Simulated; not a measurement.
# Si4Ru: what a guessed cell relaxes into

Aim: relax a trial structure of Si4Ru and see where it ends.

Program: an electronic-structure code. Level of theory: DFT PBE, scalar-relativistic, plane waves, PAW. These are calculated values, not measurements.

## 1. Starting point

The structure is cubic, space group I-43m (No. 217). The conventional cell has a = 5.757 Å, b = 5.757 Å, c = 5.757 Å, α = 90.00°, β = 90.00°, γ = 90.00°. Si (site symmetry 3m) has 1 Ru at 1.72 Å as nearest neighbours. Ru (site symmetry -43m) has 4 Si at 1.72 Å as nearest neighbours.

As a file:

```
Si Ru
1.0
    -2.87867    2.87867    2.87867
     2.87867   -2.87867    2.87867
     2.87867    2.87867   -2.87867
Si Ru
4 1
Direct
  0.34400 0.34400 0.34400
  0.65600 0.00000 0.00000
  0.00000 0.00000 0.65600
  0.00000 0.65600 0.00000
  0.00000 0.00000 0.00000
```

The cell is invented: species swapped into a database cell of SiF4 (I-43m, No. 217), with Ru on the Si sites and Si on the F sites. The dimensions are guesses.

## 2. A first look at the guess

input.yaml reads:

```yaml
crystal:
  lattice:
    - [-2.87866656, 2.87866656, 2.87866656]
    - [2.87866656, -2.87866656, 2.87866656]
    - [2.87866656, 2.87866656, -2.87866656]
  atoms:
    - { symbol: Si, position: [0.34400001, 0.34400001, 0.34400001] }
    - { symbol: Si, position: [0.65599999, 0.0, 0.0] }
    - { symbol: Si, position: [0.0, 0.0, 0.65599999] }
    - { symbol: Si, position: [0.0, 0.65599999, 0.0] }
    - { symbol: Ru, position: [0.0, 0.0, 0.0] }
basis:
  ecutwfc: 420
kpoints:
  mp_grid: { grid: [4, 4, 4] }
hamiltonian:
  xc: pbe
scf:
  occupations: { method: gaussian, width: 0.1 }
  lower_state_search: "off"
output:
  forces: true
  stress: true
  eigenvalues: true
```

Launch:

```console
dft run input.yaml --threads 1 --pin off --max-ram 2560MiB --backend cpu --events-out ev --progress --plain --runs-dir out
```

The program printed (excerpt; [...] marks lines left out):

```text
[...]
SCF converged after 7 iterations
Free energy (F): -8397.522639 eV
[...]
E sigma→0 (E₀):  -8397.508281 eV
Entropy (-TS):   -0.028716 eV (-5.743 meV/atom)
Fermi energy:    8.885087 eV
[...]
--- Forces (eV/Å), atoms counted from 1 ---
  atom   1  Si    14.23680640    14.23680640    14.23680640
  atom   2  Si    14.23680640   -14.23680640   -14.23680640
  atom   3  Si   -14.23680640   -14.23680640    14.23680640
  atom   4  Si   -14.23680640    14.23680640   -14.23680640
  atom   5  Ru    -0.00000000    -0.00000000     0.00000000
[...]
--- Stress (GPa, compression-positive) ---
       86.704994      -0.000000       0.000000
       -0.000000      86.704994       0.000000
        0.000000       0.000000      86.704994
  P = ⅓ Tr σ = 86.7050 GPa (867.050 kbar)
--- Band table (eV; the first three rows and the last of 8) ---
  k-point 0: bands = ["-65.3084", "-36.0945", "-36.0945", "-36.0945", "-2.5275", "0.7264", "0.7264", "0.7264", "1.7701", "1.7701", "5.3249", "5.3249", "5.3249", "7.2294", "7.2294", "7.2294", "7.7624", "7.7624", "7.7624", "8.5168", "12.3635"]
[...]
```

Wall time 2 s (1 thread of Intel Xeon Platinum 8259CL at 2.50GHz (Skylake/Cascade Lake), shared host); peak memory 0.36 GiB.

Read-out: pressure 86.7 GPa, largest force 24.66 eV/Å, gap on this mesh none (metal). A cheap, loose relaxation comes first.

(Continued in part 2 of 4.)
